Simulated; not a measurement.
# Zr2H2Pd: a trial structure relaxed, part 3 of 4

Aim: relax Zr2H2Pd from this start, Rb2PdC2 type (P-3m1, No. 164), and see where it ends.

DFT PBE, scalar-relativistic, plane waves, PAW.

## (4) Full relaxation

File input.yaml:

```yaml
crystal:
  lattice:
    - [3.3853620795, 0.0, 0.0]
    - [-1.6926810398, 2.9318095619, 0.0]
    - [0.0, 0.0, 7.2180620659]
  atoms:
    - { symbol: Zr, position: [0.3333333333, 0.6666666667, 0.3278037742] }
    - { symbol: Zr, position: [0.6666666667, 0.3333333333, 0.6721962258] }
    - { symbol: H, position: [0.0, 0.0, 0.2413303436] }
    - { symbol: H, position: [0.0, 0.0, 0.7586696564] }
    - { symbol: Pd, position: [0.0, 0.0, 0.0] }
basis:
  ecutwfc: 420
kpoints:
  mp_grid: { grid: [12, 12, 6] }
hamiltonian:
  xc: pbe
scf:
  occupations: { method: gaussian, width: 0.1 }
output:
  forces: true
  stress: true
  eigenvalues: true
relax:
  adjacent_minimum: "off"
  f_tol: 0.01
  max_steps: 80
  cell: { stress_tol: 0.05 }
```

The run is started by

```bash
$ dft run input.yaml --threads 1 --pin off --max-ram 2560MiB --backend cpu --events-out ev --progress --plain --runs-dir out
```

Log:

```text
Warning: RAYON_NUM_THREADS=1 ignored (pool sized by the plan → 1); use --threads N
Engine: dft, aarch64-unknown-linux-gnu
Pseudopotentials: kind: paw
Pseudopotential: Zr, paw, valence charge 12, recommended cutoff 420 eV (normal), Zr.paw
Pseudopotential: H, paw, valence charge 1, recommended cutoff 420 eV (normal), H.paw
Pseudopotential: Pd, paw, valence charge 18, recommended cutoff 420 eV (normal), Pd.paw
Functional definition: PBE
  parameter kappa = 0.804
  parameter beta = 0.06672455060314922
  exchange = pbe_x(kappa = kappa, mu = beta*pi^2/3)
  correlation = pbe_c(beta = beta)
Crystal: 5 atoms, lattice volume = 71.641 Å³
Basis set: ecut = 420 eV, 1429 PW (Γ), exchange–correlation on 48×48×100 points (8 copies of the dense FFT grid, shifted against one another)
Bands: 27, of which v1, the nominal top of the filled ones, is band 22 counted from 1 (21 counted from 0)
Symmetry: 12 space group operations
Space group: P-3m1 (ITA 164), of the structure as read, at distance tolerance 4.2e-5 Å
k-points: 100 of 864
Non-local potential: Zr, projectors of the file, l = 0: 3, l = 1: 2, l = 2: 2, l = 3: 2
Non-local potential: H, projectors of the file, l = 0: 2, l = 1: 1
Non-local potential: Pd, projectors of the file, l = 0: 2, l = 1: 2, l = 2: 2, l = 3: 1
PAW form: soft (Blöchl's): semilocal exchange-correlation on the pseudo side does not see the compensation charge
PAW one-centre angular grid: Zr, 590 points (default); XC on 64 Gauss nodes
PAW one-centre angular grid: H, 110 points (default); XC on 64 Gauss nodes
PAW one-centre angular grid: Pd, 590 points (default); XC on 64 Gauss nodes
Initial density: superposition of atomic densities (neutral atoms: chi_scale 0, normalization atom), corrected by the library's trained network
Initial wavefunctions: pseudopotential atomic-orbital guess
Functional: x = pbe(κ = 0.804, μ = 0.2195149727645171), c = pbe(β = 0.06672455060314922)
SCF iter   1: F=—  HF=-15373.548846 eV  |F-HF|=—  |Δ(HF+E_count)|=         —  Δρ=9.03e-3  dr2=2.55e-1  ethr=1.77e-3  ⟨swp⟩=4.7  Hψ=9892  notcnv=0
preconditioner: auto → Kerker (q_TF=auto, 2.515 Å⁻¹)  [metal: Δε(μ)=0.017 eV  Ē_g=4.627 eV  σ=0.100 eV  W_gap=0.10  n_scr=22 (ndim 8)  ℏωp=19.6 eV  f_vac=0.000  D(μ)=2.57/eV (n_scr^D=22)]
SCF iter   2: F=—  HF=-15373.534051 eV  |F-HF|=—  |Δ(HF+E_count)|=   1.48e-2  Δρ=5.34e-3  dr2=1.21e-1  ethr=5.79e-4  ⟨swp⟩=1.0  Hψ=3501  notcnv=0
SCF iter   3: F=—  HF=-15373.518082 eV  |F-HF|=—  |Δ(HF+E_count)|=   1.60e-2  Δρ=1.31e-3  dr2=3.51e-3  ethr=2.74e-4  ⟨swp⟩=2.0  Hψ=3054  notcnv=0
SCF iter   4: F=—  HF=-15373.517642 eV  |F-HF|=—  |Δ(HF+E_count)|=   4.40e-4  Δρ=5.15e-4  dr2=1.93e-4  ethr=7.98e-6  ⟨swp⟩=2.0  Hψ=3303  notcnv=0
SCF iter   5: F=—  HF=-15373.517615 eV  |F-HF|=—  |Δ(HF+E_count)|=   2.70e-5  Δρ=1.16e-4  dr2=1.43e-5  ethr=4.39e-7  ⟨swp⟩=2.0  Hψ=3309  notcnv=0
SCF iter   6: F=—  HF=-15373.517600 eV  |F-HF|=—  |Δ(HF+E_count)|=   1.45e-5  Δρ=2.43e-5  dr2=5.78e-7  ethr=3.24e-8  ⟨swp⟩=2.4  Hψ=3496  notcnv=0  defer=8
SCF iter   7: F=-15373.517600 eV  HF=-15373.517600 eV  |F-HF|=1.11e-9  |Δ(HF+E_count)|=   4.04e-8  Δρ=6.03e-6  dr2=2.99e-8  ethr=2.27e-10  ⟨swp⟩=6.0  Hψ=11007  notcnv=0
SCF 1 converged in 7 iterations: F = -15373.517600 eV  dr2 = 2.99e-8
relax step   1: F+E_penalty+E_count = -15373.51760041 eV  Δ(F+E_penalty+E_count) = +0.000e0 eV  max|allowed force component| = 1.115e-1 eV/Å  Δτ_max = 0.0000 Å  P = +0.120 GPa  Ω = 71.641 Å³  (7 SCF iters, dr2 threshold 1.00e-7 eV, accepted)
Crystal: 5 atoms, lattice volume = 71.149 Å³
Basis set: ecut = 420 eV, 1415 PW (Γ), exchange–correlation on 48×48×100 points (8 copies of the dense FFT grid, shifted against one another)
Initial density: handed on by an earlier stage of this run
Initial wavefunctions: those handed on with the density
iter 1 solved again at ethr=8.68e-4 eV; its pass at ethr=3.10e-3 eV (dr2=3.82e-1 eV) is discarded
SCF iter   1: F=—  HF=-15373.508297 eV  |F-HF|=—  |Δ(HF+E_count)|=         —  Δρ=1.04e-2  dr2=3.97e-1  ethr=8.68e-4  ⟨swp⟩=1.0  Hψ=13969  notcnv=0
preconditioner: auto → Kerker (q_TF=auto, 2.518 Å⁻¹)  [metal: Δε(μ)=0.020 eV  Ē_g=4.552 eV  σ=0.100 eV  W_gap=0.11  n_scr=22 (ndim 8)  ℏωp=19.7 eV  f_vac=0.000  D(μ)=2.58/eV (n_scr^D=22)]
SCF iter   2: F=—  HF=-15373.481416 eV  |F-HF|=—  |Δ(HF+E_count)|=   2.69e-2  Δρ=5.51e-3  dr2=1.62e-1  ethr=8.68e-4  ⟨swp⟩=1.0  Hψ=2700  notcnv=0
SCF iter   3: F=—  HF=-15373.460660 eV  |F-HF|=—  |Δ(HF+E_count)|=   2.08e-2  Δρ=1.61e-3  dr2=9.93e-3  ethr=3.68e-4  ⟨swp⟩=1.8  Hψ=3033  notcnv=0
SCF iter   4: F=—  HF=-15373.459367 eV  |F-HF|=—  |Δ(HF+E_count)|=   1.29e-3  Δρ=5.70e-4  dr2=5.22e-4  ethr=2.26e-5  ⟨swp⟩=1.0  Hψ=3415  notcnv=0  defer=2
SCF iter   5: F=—  HF=-15373.459269 eV  |F-HF|=—  |Δ(HF+E_count)|=   9.76e-5  Δρ=1.73e-4  dr2=3.42e-5  ethr=1.19e-6  ⟨swp⟩=2.0  Hψ=3571  notcnv=0  defer=2
SCF iter   6: F=—  HF=-15373.459250 eV  |F-HF|=—  |Δ(HF+E_count)|=   1.89e-5  Δρ=3.68e-5  dr2=1.33e-6  ethr=7.77e-8  ⟨swp⟩=2.0  Hψ=3675  notcnv=0  defer=2
SCF iter   7: F=-15373.459251 eV  HF=-15373.459251 eV  |F-HF|=1.32e-9  |Δ(HF+E_count)|=   1.79e-8  Δρ=8.51e-6  dr2=5.19e-8  ethr=1.14e-9  ⟨swp⟩=5.8  Hψ=11803  notcnv=0
SCF 2 converged in 7 iterations: F = -15373.459251 eV  dr2 = 5.19e-8
relax step   2: F+E_penalty+E_count = -15373.45925051 eV  Δ(F+E_penalty+E_count) = +5.835e-2 eV  max|allowed force component| = 9.346e-1 eV/Å  Δτ_max = 0.0686 Å  P = +1.275 GPa  Ω = 71.149 Å³  energy of the carried Pulay correction = +2.577e-4 eV  (7 SCF iters, dr2 threshold 5.00e-7 eV, rejected (line search))
Crystal: 5 atoms, lattice volume = 71.543 Å³
iter 1 solved again at ethr=6.35e-4 eV; its pass at ethr=3.10e-3 eV (dr2=2.80e-1 eV) is discarded
SCF iter   1: F=—  HF=-15373.556062 eV  |F-HF|=—  |Δ(HF+E_count)|=         —  Δρ=8.28e-3  dr2=2.73e-1  ethr=6.35e-4  ⟨swp⟩=1.0  Hψ=13239  notcnv=0
preconditioner: auto → Kerker (q_TF=auto, 2.516 Å⁻¹)  [metal: Δε(μ)=0.005 eV  Ē_g=4.834 eV  σ=0.100 eV  W_gap=0.03  n_scr=22 (ndim 8)  ℏωp=19.6 eV  f_vac=0.000  D(μ)=2.36/eV (n_scr^D=22)]
SCF iter   2: F=—  HF=-15373.535627 eV  |F-HF|=—  |Δ(HF+E_count)|=   2.04e-2  Δρ=4.62e-3  dr2=1.14e-1  ethr=6.22e-4  ⟨swp⟩=1.0  Hψ=2700  notcnv=0
SCF iter   3: F=—  HF=-15373.519939 eV  |F-HF|=—  |Δ(HF+E_count)|=   1.57e-2  Δρ=1.01e-3  dr2=3.89e-3  ethr=2.59e-4  ⟨swp⟩=2.0  Hψ=3297  notcnv=0
SCF iter   4: F=—  HF=-15373.519396 eV  |F-HF|=—  |Δ(HF+E_count)|=   5.42e-4  Δρ=4.54e-4  dr2=2.50e-4  ethr=8.84e-6  ⟨swp⟩=1.2  Hψ=3491  notcnv=0  defer=1
SCF iter   5: F=—  HF=-15373.519345 eV  |F-HF|=—  |Δ(HF+E_count)|=   5.12e-5  Δρ=1.44e-4  dr2=2.32e-5  ethr=5.69e-7  ⟨swp⟩=2.0  Hψ=3535  notcnv=0  defer=1
SCF iter   6: F=—  HF=-15373.519346 eV  |F-HF|=—  |Δ(HF+E_count)|=   8.91e-7  Δρ=2.61e-5  dr2=5.68e-7  ethr=5.26e-8  ⟨swp⟩=2.2  Hψ=3632  notcnv=0  defer=1
SCF iter   7: F=—  HF=-15373.519345 eV  |F-HF|=—  |Δ(HF+E_count)|=   1.06e-6  Δρ=7.08e-6  dr2=3.48e-8  ethr=1.29e-9  ⟨swp⟩=2.0  Hψ=3630  notcnv=0  defer=1
SCF iter   8: F=—  HF=-15373.519345 eV  |F-HF|=—  |Δ(HF+E_count)|=   6.21e-9  Δρ=1.41e-6  dr2=2.29e-9  ethr=7.91e-11  ⟨swp⟩=2.3  Hψ=3805  notcnv=0  defer=1
SCF iter   9: F=—  HF=-15373.519345 eV  |F-HF|=—  |Δ(HF+E_count)|=  1.02e-10  Δρ=3.45e-7  dr2=1.06e-10  ethr=5.20e-12  ⟨swp⟩=2.2  Hψ=3765  notcnv=0  defer=1
SCF iter  10: F=-15373.519345 eV  HF=-15373.519345 eV  |F-HF|=0.00e0  |Δ(HF+E_count)|=  1.82e-12  Δρ=7.38e-8  dr2=4.43e-12  ethr=1.00e-12  ⟨swp⟩=5.1  Hψ=9901  notcnv=0
the search or the solves at the SCF's close seem to have found levels that the self-consistency loop had missed (the run counts 1). By its estimate they hold under 1e-12 electrons; where the run keeps them, the occupations were computed again with them
SCF 3 converged in 10 iterations: F = -15373.519345 eV  dr2 = 4.43e-12
relax step   3: F+E_penalty+E_count = -15373.51934474 eV  Δ(F+E_penalty+E_count) = -1.744e-3 eV  max|allowed force component| = 3.974e-2 eV/Å  Δτ_max = 0.0172 Å  P = +0.421 GPa  Ω = 71.543 Å³  energy of the carried Pulay correction = +5.135e-5 eV  (10 SCF iters, accepted)
Crystal: 5 atoms, lattice volume = 71.899 Å³
iter 1 solved again at ethr=1.54e-5 eV; its pass at ethr=3.10e-3 eV (dr2=6.78e-3 eV) is discarded
SCF iter   1: F=—  HF=-15373.520697 eV  |F-HF|=—  |Δ(HF+E_count)|=         —  Δρ=2.00e-3  dr2=7.12e-3  ethr=1.54e-5  ⟨swp⟩=1.0  Hψ=11102  notcnv=0
preconditioner: auto → Kerker (q_TF=auto, 2.514 Å⁻¹)  [metal: Δε(μ)=0.011 eV  Ē_g=4.709 eV  σ=0.100 eV  W_gap=0.06  n_scr=22 (ndim 8)  ℏωp=19.6 eV  f_vac=0.000  D(μ)=2.35/eV (n_scr^D=22)]
SCF iter   2: F=—  HF=-15373.520076 eV  |F-HF|=—  |Δ(HF+E_count)|=   6.21e-4  Δρ=7.69e-4  dr2=1.63e-3  ethr=1.54e-5  ⟨swp⟩=1.0  Hψ=2700  notcnv=0
SCF iter   3: F=—  HF=-15373.519883 eV  |F-HF|=—  |Δ(HF+E_count)|=   1.93e-4  Δρ=2.23e-4  dr2=2.07e-4  ethr=3.71e-6  ⟨swp⟩=1.0  Hψ=2701  notcnv=0
SCF iter   4: F=—  HF=-15373.519854 eV  |F-HF|=—  |Δ(HF+E_count)|=   2.95e-5  Δρ=5.87e-5  dr2=5.71e-6  ethr=4.71e-7  ⟨swp⟩=1.8  Hψ=2932  notcnv=0
iter 5 did not close the SCF: its close was put off for the readings that it lacked (scf_convergence_deferred on its scf_iter line)
SCF iter   5: F=-15373.519852 eV  HF=-15373.519853 eV  |F-HF|=1.91e-7  |Δ(HF+E_count)|=   9.78e-7  Δρ=1.48e-5  dr2=3.23e-7  ethr=1.30e-8  ⟨swp⟩=2.0  Hψ=3594  notcnv=0
SCF iter   6: F=-15373.519853 eV  HF=-15373.519853 eV  |F-HF|=7.47e-9  |Δ(HF+E_count)|=   8.27e-9  Δρ=4.00e-6  dr2=1.58e-8  ethr=7.34e-10  ⟨swp⟩=2.2  Hψ=8802  notcnv=0
SCF 4 converged in 6 iterations: F = -15373.519853 eV  dr2 = 1.58e-8
relax step   4: F+E_penalty+E_count = -15373.51985261 eV  Δ(F+E_penalty+E_count) = -5.079e-4 eV  max|allowed force component| = 1.090e-2 eV/Å  Δτ_max = 0.0054 Å  P = -0.153 GPa  Ω = 71.899 Å³  energy of the carried Pulay correction = -1.344e-4 eV  (6 SCF iters, dr2 threshold 5.00e-7 eV, accepted)
Crystal: 5 atoms, lattice volume = 71.865 Å³
iter 1 solved again at ethr=9.48e-8 eV; its pass at ethr=3.10e-3 eV (dr2=4.17e-5 eV) is discarded
SCF iter   1: F=—  HF=-15373.519943 eV  |F-HF|=—  |Δ(HF+E_count)|=         —  Δρ=2.04e-4  dr2=3.91e-5  ethr=9.48e-8  ⟨swp⟩=2.0  Hψ=13279  notcnv=0
preconditioner: auto → Kerker (q_TF=auto, 2.514 Å⁻¹)  [metal: Δε(μ)=0.041 eV  Ē_g=4.692 eV  σ=0.100 eV  W_gap=0.22  n_scr=22 (ndim 8)  ℏωp=19.6 eV  f_vac=0.000  D(μ)=2.43/eV (n_scr^D=22)]
SCF iter   2: F=—  HF=-15373.519940 eV  |F-HF|=—  |Δ(HF+E_count)|=   2.65e-6  Δρ=9.88e-5  dr2=1.00e-5  ethr=8.88e-8  ⟨swp⟩=1.9  Hψ=2995  notcnv=0
SCF iter   3: F=—  HF=-15373.519938 eV  |F-HF|=—  |Δ(HF+E_count)|=   2.95e-6  Δρ=2.82e-5  dr2=9.31e-7  ethr=2.28e-8  ⟨swp⟩=2.0  Hψ=3688  notcnv=0
iter 4 did not close the SCF: its close was put off for the readings that it lacked (scf_convergence_deferred on its scf_iter line)
SCF iter   4: F=-15373.519937 eV  HF=-15373.519937 eV  |F-HF|=2.16e-8  |Δ(HF+E_count)|=   2.46e-7  Δρ=6.50e-6  dr2=3.89e-8  ethr=2.12e-9  ⟨swp⟩=2.0  Hψ=3690  notcnv=0
iter 5 did not close the SCF: its close was put off for the readings that it lacked (scf_convergence_deferred on its scf_iter line)
SCF iter   5: F=-15373.519937 eV  HF=-15373.519937 eV  |F-HF|=1.71e-10  |Δ(HF+E_count)|=   5.22e-9  Δρ=1.40e-6  dr2=1.26e-9  ethr=8.85e-11  ⟨swp⟩=2.0  Hψ=3400  notcnv=0
SCF iter   6: F=-15373.519937 eV  HF=-15373.519937 eV  |F-HF|=3.27e-11  |Δ(HF+E_count)|=  6.18e-11  Δρ=3.67e-7  dr2=1.17e-10  ethr=2.86e-12  ⟨swp⟩=1.4  Hψ=7845  notcnv=0
SCF 5 converged in 6 iterations: F = -15373.519937 eV  dr2 = 1.17e-10
relax step   5: F+E_penalty+E_count = -15373.51993728 eV  Δ(F+E_penalty+E_count) = -8.467e-5 eV  max|allowed force component| = 7.555e-3 eV/Å  Δτ_max = 0.0014 Å  P = -0.104 GPa  Ω = 71.865 Å³  energy of the carried Pulay correction = -1.168e-4 eV  (6 SCF iters, dr2 threshold 1.18e-7 eV, accepted)
Crystal: 5 atoms, lattice volume = 71.785 Å³
iter 1 solved again at ethr=1.75e-6 eV; its pass at ethr=3.10e-3 eV (dr2=7.71e-4 eV) is discarded
SCF iter   1: F=—  HF=-15373.520138 eV  |F-HF|=—  |Δ(HF+E_count)|=         —  Δρ=4.99e-4  dr2=7.50e-4  ethr=1.75e-6  ⟨swp⟩=2.0  Hψ=13299  notcnv=0
preconditioner: auto → Kerker (q_TF=auto, 2.515 Å⁻¹)  [metal: Δε(μ)=0.003 eV  Ē_g=4.687 eV  σ=0.100 eV  W_gap=0.02  n_scr=22 (ndim 8)  ℏωp=19.6 eV  f_vac=0.000  D(μ)=2.48/eV (n_scr^D=22)]
SCF iter   2: F=—  HF=-15373.520093 eV  |F-HF|=—  |Δ(HF+E_count)|=   4.50e-5  Δρ=2.43e-4  dr2=2.69e-4  ethr=1.70e-6  ⟨swp⟩=1.0  Hψ=2700  notcnv=0
SCF iter   3: F=—  HF=-15373.520060 eV  |F-HF|=—  |Δ(HF+E_count)|=   3.39e-5  Δρ=1.07e-4  dr2=3.44e-5  ethr=6.11e-7  ⟨swp⟩=1.1  Hψ=2711  notcnv=0
SCF iter   4: F=—  HF=-15373.520060 eV  |F-HF|=—  |Δ(HF+E_count)|=   6.38e-7  Δρ=3.51e-5  dr2=1.59e-6  ethr=7.82e-8  ⟨swp⟩=1.4  Hψ=2750  notcnv=0
SCF iter   5: F=—  HF=-15373.520060 eV  |F-HF|=—  |Δ(HF+E_count)|=   3.99e-7  Δρ=1.32e-5  dr2=9.81e-8  ethr=3.62e-9  ⟨swp⟩=2.0  Hψ=3826  notcnv=0
SCF iter   6: F=-15373.520060 eV  HF=-15373.520060 eV  |F-HF|=7.69e-10  |Δ(HF+E_count)|=   8.74e-9  Δρ=2.18e-6  dr2=3.86e-9  ethr=1.26e-10  ⟨swp⟩=4.2  Hψ=9564  notcnv=0
SCF 6 converged in 6 iterations: F = -15373.520060 eV  dr2 = 3.86e-9
relax step   6: F+E_penalty+E_count = -15373.52005975 eV  Δ(F+E_penalty+E_count) = -1.225e-4 eV  max|allowed force component| = 7.604e-4 eV/Å  Δτ_max = 0.0023 Å  P = -0.000 GPa  Ω = 71.785 Å³  energy of the carried Pulay correction = -7.507e-5 eV  (6 SCF iters, dr2 threshold 5.54e-8 eV, accepted)
Initial wavefunctions: pseudopotential atomic-orbital guess (no wavefunctions were taken with the density)
iter 1 solved again at ethr=1.42e-7 eV; its pass at ethr=3.10e-3 eV (dr2=6.25e-5 eV) is discarded
SCF iter   1: F=—  HF=-15373.520159 eV  |F-HF|=—  |Δ(HF+E_count)|=         —  Δρ=2.47e-5  dr2=2.65e-8  ethr=1.42e-7  ⟨swp⟩=3.3  Hψ=16629  notcnv=0
eigensolver tolerance schedule: the retry pair's looser diagonalisation over-reported the residual by 2358.97 of it (diagonalisation noise at 0.12 of the residual, at the tolerance the schedule requests for it); recorded, not acted on — ethr = c·dr2/N_el stays at c = 1.0e-1
preconditioner: auto → Kerker (q_TF=auto, 2.515 Å⁻¹)  [metal: Δε(μ)=0.046 eV  Ē_g=4.693 eV  σ=0.100 eV  W_gap=0.24  n_scr=22 (ndim 8)  ℏωp=19.6 eV  f_vac=0.000  D(μ)=2.46/eV (n_scr^D=22)]
SCF iter   2: F=—  HF=-15373.520163 eV  |F-HF|=—  |Δ(HF+E_count)|=   4.04e-6  Δρ=1.24e-5  dr2=6.58e-9  ethr=6.02e-11  ⟨swp⟩=3.0  Hψ=5970  notcnv=0
SCF iter   3: F=—  HF=-15373.520163 eV  |F-HF|=—  |Δ(HF+E_count)|=   2.84e-7  Δρ=1.76e-6  dr2=6.40e-10  ethr=1.50e-11  ⟨swp⟩=2.3  Hψ=4065  notcnv=0
SCF iter   4: F=—  HF=-15373.520163 eV  |F-HF|=—  |Δ(HF+E_count)|=   3.95e-9  Δρ=4.17e-7  dr2=2.19e-10  ethr=1.45e-12  ⟨swp⟩=2.0  Hψ=3570  notcnv=0
SCF iter   5: F=—  HF=-15373.520163 eV  |F-HF|=—  |Δ(HF+E_count)|=  2.00e-11  Δρ=2.23e-7  dr2=6.31e-11  ethr=1.00e-12  ⟨swp⟩=1.0  Hψ=2700  notcnv=0
SCF iter   6: F=-15373.520163 eV  HF=-15373.520163 eV  |F-HF|=0.00e0  |Δ(HF+E_count)|=  7.28e-12  Δρ=3.86e-8  dr2=3.65e-12  ethr=1.00e-12  ⟨swp⟩=4.0  Hψ=8229  notcnv=0
SCF 7 converged in 6 iterations: F = -15373.520163 eV  dr2 = 3.65e-12
relax step   7: F+E_penalty+E_count = -15373.52016295 eV  Δ(F+E_penalty+E_count) = -1.032e-4 eV  max|allowed force component| = 7.700e-4 eV/Å  Δτ_max = 0.0000 Å  P = -0.000 GPa  Ω = 71.785 Å³  stress off target by 5.47e-3 GPa  SCF on the basis re-selected at this cell (its energy is not comparable with the rows above)  (6 SCF iters)
basis re-selected at this cell: Δ(F+E_penalty+E_count) = -1.032e-4 eV, ΔP = +0.000 GPa vs the last step (what re-selecting the basis moved, of the pressure what is left beyond the Pulay correction that the steps carried, after the strain that the cell walked since its last selection, with what the two solves' SCF thresholds leave and, on support functions, any second-order correction that the steps lacked; it is no measure of the basis error at this ecutwfc). This SCF's stress stands 5.47e-3 GPa from its target on what of the cell is left free (relax.cell.stress_tol is 5.00e-2 GPa) and its largest allowed force component is 7.70e-4 eV/Å (relax.f_tol is 1.00e-2 eV/Å): within both
SCF converged after 6 iterations
Free energy (F): -15373.520163 eV
Harris-Foulkes:  -15373.520163 eV  (|F-HF|=0.00e0)
Internal energy: -15373.507842 eV  (E = F + TS)
E sigma→0 (E₀):  -15373.514002 eV
Entropy (-TS):   -0.012321 eV (-2.464 meV/atom)
Fermi energy:    13.193845 eV
--- Per-component energies (eV) ---
  E_band       = -468.825524
  E_kinetic    = 1207.139853
  E_local      = -3967.730416  (includes V_loc(G=0)·N_el)
  E_nonlocal   = 378.939810
  E_hartree    = 1510.856541
  E_xc         = -510.238885
  E_vxc        = -617.009449  (∫ρ·V_xc dr)
  E_paw        = -9659.385369  (= ΣΔE_a)
  E_vpaw       = -491.876255  (= ΣTr[D̂ρ^β])
  E_aug_tail   = -0.002215  (compensation charges beyond the density's cutoff)
  E_ewald      = -4333.087161
  E_smearing   = -0.012321  (= −TS)
  E_closure    = -0.000000  (closes the sum)
  Σ components = -15373.520163   (vs F -15373.520163, Δ=0.00e0)
--- Forces (eV/Å), atoms counted from 1 ---
  atom   1  Zr     0.00000000     0.00000000    -0.00077000
  atom   2  Zr    -0.00000000    -0.00000000     0.00077000
  atom   3  H      0.00000000     0.00000000     0.00017901
  atom   4  H     -0.00000000    -0.00000000    -0.00017901
  atom   5  Pd     0.00000000    -0.00000000     0.00000000
  max |Σ_I F_I| component: 4.77e-18 eV/Å
--- Stress (GPa, compression-positive) ---
       -0.003185       0.000000       0.000000
        0.000000      -0.003185       0.000000
        0.000000       0.000000       0.005466
  P = ⅓ Tr σ = -0.0003 GPa (-0.003 kbar)
--- Band table (eV; the first three rows and the last of 100) ---
  k-point 0: bands = ["-71.1807", "-37.2095", "-36.7711", "-36.7711", "-35.8116", "-35.7253", "-14.0860", "-13.6001", "-13.6001", "-13.5910", "-13.5093", "-13.5093", "4.7421", "6.5172", "8.9698", "10.4940", "10.4940", "10.7301", "10.7301", "11.1118", "13.0817", "13.6766", "13.6766", "13.7985", "14.1520", "14.1520", "15.9907"]
  k-point 1: bands = ["-71.1807", "-37.2095", "-36.7711", "-36.7711", "-35.8109", "-35.7260", "-14.0841", "-13.6000", "-13.6000", "-13.5931", "-13.5094", "-13.5094", "4.8117", "6.3886", "8.9868", "10.5056", "10.5056", "10.7270", "10.7270", "11.1695", "13.0977", "13.6912", "13.6912", "13.8116", "14.0822", "14.0822", "15.9397"]
  k-point 2: bands = ["-71.1807", "-37.2096", "-36.7711", "-36.7711", "-35.8095", "-35.7274", "-14.0804", "-13.5998", "-13.5998", "-13.5972", "-13.5097", "-13.5097", "4.9893", "6.1026", "9.0068", "10.5294", "10.5294", "10.7210", "10.7210", "11.3428", "12.9047", "13.7128", "13.7128", "13.9624", "13.9624", "14.0497", "15.8609"]
  k-point 99: bands = ["-71.1789", "-37.2037", "-36.7908", "-36.7908", "-35.7116", "-35.7116", "-14.0106", "-13.9828", "-13.9828", "-13.8301", "-13.6419", "-13.6419", "6.0155", "7.7226", "9.8308", "9.8308", "10.5039", "10.5039", "11.7832", "12.3928", "12.3928", "12.4215", "13.5658", "13.5658", "15.2384", "16.5601", "16.5601"]
--- Relaxed structure (6 steps of the walk, 5 accepted, 1 SCFs on fresh bases) ---
  F+E_penalty+E_count = -15373.52016295 eV   max|allowed force component| = 7.700e-4 eV/Å   (the final SCF, on the basis selected at the relaxed cell)
  cell:  # Å, volume = 71.7849 Å³
    - [3.3812768412001275, 2.8832686602762714e-11, 6.997129438105208e-19]
    - [-1.6906384206250336, 2.9282716416928953, -3.44775163819342e-30]
    - [1.4918851626708918e-18, 8.613403002765052e-19, 7.250047152443776]
  atoms:
    - { symbol: Zr, position: [0.3333333333333333, 0.6666666666666667, 0.3298638148519941] }
    - { symbol: Zr, position: [0.6666666666666667, 0.3333333333333333, 0.6701361851480057] }
    - { symbol: H, position: [-5.494362190040856e-19, -2.7471810950001376e-19, 0.23831516210596368] }
    - { symbol: H, position: [5.4943621900408575e-19, 2.7471810950001367e-19, 0.7616848378940362] }
    - { symbol: Pd, position: [6.06080238071373e-35, 4.488873171594041e-35, -6.0082729274803945e-21] }
```

Wall time 58 s (1 thread of Arm Neoverse V2, shared host); peak memory 0.46 GiB.

The steps of the relaxation:

| step | energy from step 1 (eV/cell) | largest force component (eV/Å) | pressure (GPa) | volume (Å³) |
| --- | --- | --- | --- | --- |
| 1 | 0.0000 | 0.1115 | 0.12 | 71.64 |
| 2 | 0.0583 | 0.9346 | 1.28 | 71.15 |
| 3 | -0.0017 | 0.0397 | 0.42 | 71.54 |
| 4 | -0.0023 | 0.0109 | -0.15 | 71.90 |
| 5 | -0.0023 | 0.0076 | -0.10 | 71.86 |
| 6 | -0.0025 | 0.0008 | 0.00 | 71.78 |
| 7 | -0.0026 | 0.0008 | 0.00 | 71.78 |

Step 1 is the start. Step 7 repeats the geometry before it on a plane-wave basis chosen anew for that cell, so its energy need not be comparable with the rows above. Step 2 was tried and not accepted.

|  | before | after | change |
| --- | --- | --- | --- |
| a (Å) | 3.385 | 3.381 | -0.1 % |
| b (Å) | 3.385 | 3.381 | -0.1 % |
| c (Å) | 7.218 | 7.250 | +0.4 % |
| volume (Å³/atom) | 14.33 | 14.36 | +0.2 % |
| shortest distance (Å) | 1.742 | 1.728 | -0.8 % |
| space group (0.01 Å) | P-3m1 | P-3m1 | same |

The run keeps the 12 symmetry operations of the start, so it could not have lowered the symmetry.

[end of part 3 of 4]
